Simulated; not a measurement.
# B6O: the cost of one run

Computed with an electronic-structure code (DFT PBE, scalar-relativistic, plane waves, PAW, unless a step's input says otherwise).

1 further run of the same task is left out (it didn't finish).

**1. The starting structure**

It takes space group P6_3/mmc (No. 194, hexagonal). Conventional cell: a = 3.471 Å, b = 3.471 Å, c = 8.592 Å, α = 90.00°, β = 90.00°, γ = 120.00°. Around B (site symmetry 2) lie 3 B at 1.16 Å. O (site symmetry -6m2) has 12 B at 2.44 Å as nearest neighbours.

Structure file:

```cif
data_structure
_symmetry_space_group_name_H-M 'P6_3/mmc'
_symmetry_Int_Tables_number 194
_cell_length_a 3.4712
_cell_length_b 3.4712
_cell_length_c 8.5918
_cell_angle_alpha 90.000
_cell_angle_beta 90.000
_cell_angle_gamma 120.000
_cell_volume 89.66
loop_
_atom_site_label
_atom_site_type_symbol
_atom_site_symmetry_multiplicity
_atom_site_Wyckoff_symbol
_atom_site_fract_x
_atom_site_fract_y
_atom_site_fract_z
_atom_site_occupancy
B1 B 12 i 0.33350 0.00000 0.00000 1
O1 O 2 c 0.33333 0.66667 0.25000 1
```

Recipe of the guess: species swapped into a database cell of BaC6 (P6_3/mmc, No. 194), with O on the Ba sites and B on the C sites. Lengths come from tabulated atomic sizes and are only a guess.

**2. Probe: one point on a coarse mesh**

Input file input.yaml:

```yaml
crystal:
  lattice:
    - [3.47123567, 0.0, 0.0]
    - [-1.73561784, 3.00617827, 0.0]
    - [0.0, 0.0, 8.59175741]
  atoms:
    - { symbol: B, position: [0.333501, 0.0, 0.0] }
    - { symbol: B, position: [0.666499, 0.0, 0.0] }
    - { symbol: B, position: [0.0, 0.333501, 0.0] }
    - { symbol: B, position: [0.666499, 0.0, 0.5] }
    - { symbol: B, position: [0.0, 0.666499, 0.0] }
    - { symbol: B, position: [0.333501, 0.0, 0.5] }
    - { symbol: B, position: [0.666499, 0.666499, 0.0] }
    - { symbol: B, position: [0.0, 0.666499, 0.5] }
    - { symbol: B, position: [0.333501, 0.333501, 0.0] }
    - { symbol: B, position: [0.0, 0.333501, 0.5] }
    - { symbol: B, position: [0.333501, 0.333501, 0.5] }
    - { symbol: B, position: [0.666499, 0.666499, 0.5] }
    - { symbol: O, position: [0.33333333, 0.66666667, 0.25] }
    - { symbol: O, position: [0.66666667, 0.33333333, 0.75] }
basis:
  ecutwfc: 420
kpoints:
  mp_grid: { grid: [6, 6, 2] }
hamiltonian:
  xc: pbe
scf:
  occupations: { method: gaussian, width: 0.1 }
  lower_state_search: "off"
output:
  forces: true
  stress: true
  eigenvalues: true
```

Started as:

```console
$ dft run input.yaml --threads 1 --pin off --max-ram 2048MiB --backend cpu --events-out ev --progress --plain --runs-dir out
```

Q: Estimate wall time and peak memory on 1 thread of Arm Neoverse V2, shared host.

About 2.8 s, with a peak of 0.33 GiB.
